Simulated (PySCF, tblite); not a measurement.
# C₃H₆BBr₂N: geometry, infrared bands and NMR shifts

What infrared bands and NMR shifts should C₃H₆BBr₂N (`CC#[N+][B-](C)(Br)Br`) show?

The runs use tblite 0.8.0 and PySCF 2.14.0, with density-fitted response routines of our own; the level of theory stands in each step. All values are computed, except where a source is named. Atoms count from 0, in the outputs and in this text.

## 1. The molecule as given

13 atoms, charge 0, multiplicity 1; geometry from: force field or distance geometry start.

Bonds of the start (Å): C0–C1 1.45, C1–N2 1.17, N2–B3 1.48, B3–C4 1.61, B3–Br5 2.01, B3–Br6 2.01, C0–H7 1.11, C0–H8 1.11, C0–H9 1.12, C4–H10 1.10, C4–H11 1.12, C4–H12 1.11.

## 2. Relaxing the molecule with GFN2-xTB

The job: settings as JSON, then the geometry in Å.

```
{"job": {"kind": "relax", "xc": "GFN2-xTB", "basis": "xTB"}, "charge": 0, "multiplicity": 1}
C     -2.733900    -0.313700     0.282400
C     -1.332800     0.060600     0.217200
N     -0.199300     0.342800     0.185700
B      1.229200     0.726600     0.116400
C      2.105900    -0.570100    -0.241300
Br     1.797600     1.433700     1.913700
Br     1.491700     2.149800    -1.272400
H     -3.305300     0.301500    -0.445800
H     -2.850300    -1.390200     0.039900
H     -3.137600    -0.121600     1.308400
H      1.963400    -1.359500     0.517400
H      1.790700    -0.968100    -1.235800
H      3.176200    -0.291300    -0.282200
```

Started as:

```console
$ OMP_NUM_THREADS=1 python probes_run.py task.json out
```

The driver reads the jobs from task.json and runs them one after another.

Standard output:

```text
step      E/eV     max force
  0    -594.38113    1.943
  1    -594.40201    3.878
  2    -594.47332    0.517
  3    -594.48638    0.385
  4    -594.50509    0.334
  5    -594.51906    0.508
  6    -594.53565    0.465
  7    -594.54348    0.239
  8    -594.54895    0.195
  9    -594.55277    0.190
 10    -594.55545    0.170
 11    -594.55717    0.149
 12    -594.55872    0.135
 13    -594.56036    0.111
 14    -594.56164    0.099
 15    -594.56227    0.054
 16    -594.56260    0.049
 17    -594.56288    0.044
 18    -594.56312    0.047
 19    -594.56330    0.041
 20    -594.56348    0.040
 21    -594.56369    0.042
 22    -594.56396    0.046
 23    -594.56422    0.042
 24    -594.56445    0.050
 25    -594.56470    0.054
 26    -594.56501    0.053
 27    -594.56539    0.067
 28    -594.56582    0.092
 29    -594.56634    0.105
 30    -594.56699    0.099
 31    -594.56772    0.079
 32    -594.56829    0.065
 33    -594.56869    0.064
 34    -594.56913    0.072
 35    -594.56974    0.098
 36    -594.57046    0.094
 37    -594.57115    0.068
 38    -594.57176    0.057
 39    -594.57236    0.079
 40    -594.57304    0.102
 41    -594.57362    0.080
 42    -594.57396    0.035
 43    -594.57410    0.020
 44    -594.57417    0.021
 45    -594.57424    0.022
 46    -594.57434    0.025
 47    -594.57443    0.021
 48    -594.57448    0.018
 49    -594.57451    0.013
 50    -594.57452    0.010
```

Along the way: (not every step is listed)

| step | energy from step 0 (eV) | largest force (eV/Å) |
| --- | --- | --- |
| 0 | 0.0000 | 1.9427 |
| 1 | -0.0209 | 3.8779 |
| 2 | -0.0922 | 0.5170 |
| 3 | -0.1053 | 0.3849 |
| 4 | -0.1240 | 0.3340 |
| 5 | -0.1379 | 0.5079 |
| 6 | -0.1545 | 0.4647 |
| 7 | -0.1624 | 0.2394 |
| 8 | -0.1678 | 0.1949 |
| 11 | -0.1760 | 0.1489 |
| 14 | -0.1805 | 0.0994 |
| 17 | -0.1817 | 0.0444 |
| 20 | -0.1824 | 0.0396 |
| 23 | -0.1831 | 0.0416 |
| 26 | -0.1839 | 0.0528 |
| 29 | -0.1852 | 0.1051 |
| 32 | -0.1872 | 0.0653 |
| 35 | -0.1886 | 0.0981 |
| 38 | -0.1906 | 0.0567 |
| 41 | -0.1925 | 0.0803 |
| 44 | -0.1930 | 0.0208 |
| 45 | -0.1931 | 0.0217 |
| 46 | -0.1932 | 0.0253 |
| 47 | -0.1933 | 0.0214 |
| 48 | -0.1934 | 0.0185 |
| 49 | -0.1934 | 0.0135 |
| 50 | -0.1934 | 0.0098 |

Close pairs (by a distance rule), those that changed most:

| bond | before (Å) | after (Å) | change (Å) |
| --- | --- | --- | --- |
| C0–C1 | 1.452 | 1.416 | -0.036 |
| C0–H9 | 1.119 | 1.091 | -0.028 |
| C4–H11 | 1.117 | 1.090 | -0.026 |
| C0–H7 | 1.111 | 1.091 | -0.020 |
| C0–H8 | 1.110 | 1.090 | -0.019 |
| C1–N2 | 1.169 | 1.150 | -0.019 |
| C4–H12 | 1.107 | 1.090 | -0.017 |
| C4–H10 | 1.104 | 1.090 | -0.014 |

The end geometry stands in the next job.

## 3. Infrared spectrum with GFN2-xTB

The job: settings as JSON, then the geometry in Å.

```
{"job": {"kind": "ir", "xc": "GFN2-xTB", "basis": "xTB"}, "charge": 0, "multiplicity": 1}
C     -2.728269    -0.225241     0.300908
C     -1.331534    -0.013491     0.211080
N     -0.197946     0.166404     0.141829
B      1.220680     0.633763     0.106549
C      2.214894    -0.577937    -0.259567
Br     1.498301     1.370743     1.964807
Br     1.181775     2.094474    -1.286235
H     -3.236620     0.425381    -0.412383
H     -2.964912    -1.265472     0.075887
H     -3.064995     0.014005     1.310941
H      2.161292    -1.383694     0.472803
H      1.994135    -1.003225    -1.238824
H      3.248810    -0.235224    -0.284115
```

Standard output:

```text
mode    cm-1     km/mol
  1     -17.7      0.02
  2      49.2      4.25
  3      60.9      7.75
  4     126.3      3.84
  5     166.7      0.02
  6     200.9      2.51
  7     221.1     12.42
  8     248.2      7.04
  9     261.1      6.97
 10     346.3      2.66
 11     360.3      4.67
 12     416.2     10.58
 13     483.4      1.31
 14     615.3      9.90
 15     931.1     51.03
 16     937.5     51.81
 17     948.3     79.23
 18     978.3      2.21
 19     984.6      3.57
 20    1069.3     51.64
 21    1357.6     70.46
 22    1380.5     22.37
 23    1380.7     20.53
 24    1406.5     18.17
 25    1501.6      3.46
 26    1502.9      2.39
 27    2379.3     51.59
 28    2999.0      4.19
 29    3002.1      6.44
 30    3002.5     46.73
 31    3007.0     10.59
 32    3009.7      4.58
 33    3025.1     12.75
```

Which atoms move in the most intense modes:

| cm⁻¹ | km/mol | atoms |
| --- | --- | --- |
| 931 | 51.0 | H12 31 %, C4 19 %, B3 18 %, H10 15 % |
| 938 | 51.8 | H11 32 %, H10 31 %, C4 20 %, B3 11 % |
| 948 | 79.2 | B3 57 %, C4 25 % |
| 1069 | 51.6 | N2 32 %, C0 28 %, C1 13 % |
| 1358 | 70.5 | H7 26 %, C0 26 %, H9 26 %, H8 22 % |
| 1380 | 22.4 | H7 45 %, H9 34 %, H8 16 % |
| 2379 | 51.6 | C1 60 %, N2 39 % |
| 3002 | 46.7 | H11 47 %, H10 44 % |

## 4. Nuclear shieldings: PBE0/pcSseg-1

Same as in step 3 but for these lines:

```diff
@@ -1,2 +1,2 @@
-{"job": {"kind": "ir", "xc": "GFN2-xTB", "basis": "xTB"}, "charge": 0, "multiplicity": 1}
+{"job": {"kind": "nmr", "xc": "PBE0", "basis": "pcSseg-1"}, "charge": 0, "multiplicity": 1}
 C     -2.728269    -0.225241     0.300908
```

Level: GIAO PBE0/pcSseg-1 NMR shielding, non-relativistic, gas phase.

Standard output:

```text
coarse grid: 55336 points
cycle   1  E = -5344.4293689626  dE = -1.577e+00  |g| = 1.034e+00  |ddm| = 3.496e+00
cycle   2  E = -5344.3560354348  dE =  7.333e-02  |g| = 8.805e-01  |ddm| = 1.119e+00
cycle   3  E = -5344.4366316649  dE = -8.060e-02  |g| = 5.869e-01  |ddm| = 8.573e-01
cycle   4  E = -5344.5073109771  dE = -7.068e-02  |g| = 1.193e-01  |ddm| = 3.612e-01
cycle   5  E = -5344.5104364981  dE = -3.126e-03  |g| = 2.631e-02  |ddm| = 1.067e-01
cycle   6  E = -5344.5105852596  dE = -1.488e-04  |g| = 3.815e-03  |ddm| = 2.548e-02
cycle   7  E = -5344.5105867684  dE = -1.509e-06  |g| = 1.339e-03  |ddm| = 5.098e-03
final grid: 114208 points
cycle   8  E = -5344.5105519365  dE =  3.576e-07  |g| = 2.008e-03  |ddm| = 3.475e-03
cycle   9  E = -5344.5105502340  dE =  1.702e-06  |g| = 3.535e-03  |ddm| = 4.073e-03
cycle  10  E = -5344.5105526292  dE = -2.395e-06  |g| = 7.138e-04  |ddm| = 2.280e-03
cycle  11  E = -5344.5105527329  dE = -1.037e-07  |g| = 4.879e-05  |ddm| = 5.403e-04
cycle  12  E = -5344.5105527335  dE = -5.994e-10  |g| = 1.105e-05  |ddm| = 5.662e-05
converged SCF energy = -5344.5105527335

GIAO shielding tensors (ppm)
atom      isotropic    diamagn.    paramagn.     s11        s22        s33       span
  0 C      185.353     248.783     -63.430    177.139    177.282    201.637     24.498
  1 C       57.065     273.356    -216.291    -23.452    -14.580    209.227    232.679
  2 N       42.794     332.284    -289.490   -117.410   -111.430    357.222    474.632
  3 B      105.030     181.497     -76.467     86.369    110.972    117.748     31.378
  4 C      171.333     250.514     -79.182    156.120    169.804    188.074     31.954
  5 Br    2352.537    3124.510    -771.974   2011.314   2229.751   2816.545    805.231
  6 Br    2352.144    3124.750    -772.606   2009.393   2229.726   2817.313    807.919
  7 H       29.047      26.408       2.639     23.839     27.320     35.981     12.142
  8 H       29.221      26.921       2.300     23.947     26.723     36.992     13.045
  9 H       29.043      26.147       2.896     23.836     27.303     35.991     12.155
 10 H       31.358      30.683       0.675     26.907     29.208     37.960     11.053
 11 H       31.357      30.870       0.487     26.906     29.206     37.959     11.054
 12 H       30.765      28.342       2.423     27.281     28.449     36.565      9.284
```

Run time: 75 s. Hardware: 1 thread of Arm Neoverse N1, shared host; peak memory 0.91 GiB.

The references, computed at this level on geometries of the same kind, shield at (ppm): ¹H TMS 31.72, ¹³C TMS 186.9, ¹⁵N NH3 267.7, ¹¹B BF3·OEt2 100.1, ⁷⁹Br HBr 2622. Their shielding less the atom's gives the shift. The references are single molecules in the gas phase, so shifts against H2O, NH3, PH3, H3PO4 or CFCl3 are not on the usual liquid scales and can be off by tens of ppm. Atoms listed in one row are averaged.

| atoms | environment | σ (ppm) | δ (ppm) | δ scaled to CDCl3 |
| --- | --- | --- | --- | --- |
| C1 | nitrilium-type carbon | 57.1 | 129.9 | 124.8 |
| C4 | methyl carbon bonded to B | 171.3 | 15.6 | 13.3 |
| C0 | methyl carbon α to a nitrile | 185.4 | 1.6 | -0.4 |
| H7, H8, H9 | hydrogen on a methyl carbon α to a nitrile | 29.10 | 2.61 | 2.57 |
| H10, H11, H12 | hydrogen on a methyl carbon bonded to B | 31.16 | 0.56 | 0.63 |
| N2 | donor nitrogen of a Lewis adduct | 42.8 | 224.9 | – |
| B3 | boron bonded to C, 2 Br, N | 105.0 | -5.0 | – |
| Br5, Br6 | bromine bonded to B | 2352 | 270 | – |

The scaled column applies a straight-line fit of computed shieldings to shifts measured in CDCl3, with any fitted terms for Cl, Br or S neighbours (root-mean-square error 0.16 ppm for H, 1.9 ppm for C).

The run also stored atomic charges by several schemes (e):

| atoms | Mulliken | IAO | Hirshfeld | ESP fit |
| --- | --- | --- | --- | --- |
| C0 | -0.18 | -0.46 | -0.05 | -0.54 |
| C1 | 0.24 | 0.29 | 0.21 | 0.44 |
| N2 | -0.31 | 0.00 | -0.02 | -0.12 |
| B3 | 0.45 | 0.01 | 0.08 | 0.02 |
| C4 | -0.45 | -0.56 | -0.22 | -0.31 |
| Br5, Br6 | -0.35 | -0.18 | -0.19 | -0.22 |

Mayer bond orders: C0–C1 1.06, C1–N2 2.65, N2–B3 0.67, B3–C4 1.03, B3–Br5 0.89, B3–Br6 0.89.

Orbitals, density, ELF and potential are computed afterwards from the orbital file.

Frontier orbitals at PBE0/pcSseg-1, with the share of their density that lies nearest to each atom:

| orbital | energy (eV) | lies on |
| --- | --- | --- |
| HOMO | -6.90 | Br5, Br6 about 48 % each |
| LUMO | -1.47 | C1 40 %; N2 29 %; H7, H9 about 7 % each |

ELF in a plane through or near 7 of the atoms.

Ten even steps from ' ' (0.00) to '@' (1.00):
```
                                                        
                                                        
                                                        
                                                        
                                                        
                    ....                                
                  ::====::    ..::..                    
                ..::::..--==++++**==::..::::..          
        --**==..--++::##==%%**%%##****==++++--          
      ::@@@@@@##**@@++..##**%%##::::%%++--##==..        
      ==@@@@@@@@--##@@++++%%==%%::--@@::%%==--..        
      --@@@@@@%%%%..**--..**####****##****%%++..        
        ++%%##++==++==..  ::======--::%%@@@@@@--        
          ....--++++--..    ......  ..@@@@@@@@++        
              ..::::..              ..%%@@@@@@::        
                                        ::..            
                                                        
                                                        
                                                        
                                                        
```
The map spans 11.7 Å across and 8.7 Å up, centred on the molecule. Atoms in the plane (x, y in Å): C0 (2.7, -0.2), C1 (1.3, 0.0), N2 (0.2, 0.2), B3 (-1.2, 0.6), C4 (-2.2, -0.6), H8 (3.0, -1.2), H12 (-3.3, -0.3).

On the surface of density 0.002 e/bohr³ the electrostatic potential runs from -1.56 V near Br6 to 2.30 V near H8.

## 5. Summary of results

| quantity | value |
| --- | --- |
| strongest single infrared mode (GFN2-xTB) | 948 cm⁻¹, 79 km/mol |
| zero-point energy (GFN2-xTB) | 54.8 kcal/mol |
| ¹³C shifts against TMS (PBE0/pcSseg-1) | 129.9, 15.6, 1.6 ppm |
| ¹H shifts against TMS (PBE0/pcSseg-1, means over atoms taken as alike) | 2.61, 0.56 ppm |
| ¹⁵N shifts against NH3 (PBE0/pcSseg-1) | 224.9 ppm |
| ¹¹B shifts against BF3·OEt2 (PBE0/pcSseg-1) | -5.0 ppm |
| ⁷⁹Br shifts against HBr (PBE0/pcSseg-1, means over atoms taken as alike) | 270 ppm |
| surface potential, least and greatest | -1.56 V and 2.30 V |

The optimisation took 50 steps and gained 0.193 eV; among the close pairs (by a distance rule), C0–C1 changed most, from 1.452 to 1.416 Å. The lowest mode is slightly imaginary (18i cm⁻¹), a soft motion within the noise of the Hessian, so the minimum is not strictly shown. The strongest single mode, at 948 cm⁻¹, moves mainly B3. Unscaled tight-binding wavenumbers are off by several per cent, some by more. Its intensities can rank the bands wrongly. At PBE0/pcSseg-1: The largest span, 807 ppm, is at Br5, Br6, where the paramagnetic term is -772 ppm. By nearest atom (PBE0/pcSseg-1), the HOMO sits on Br5, Br6 about 48 % each and the LUMO on C1 40 %; N2 29 %. Spin-orbit coupling is left out, which matters for shieldings and couplings at and beside the heavy atoms.
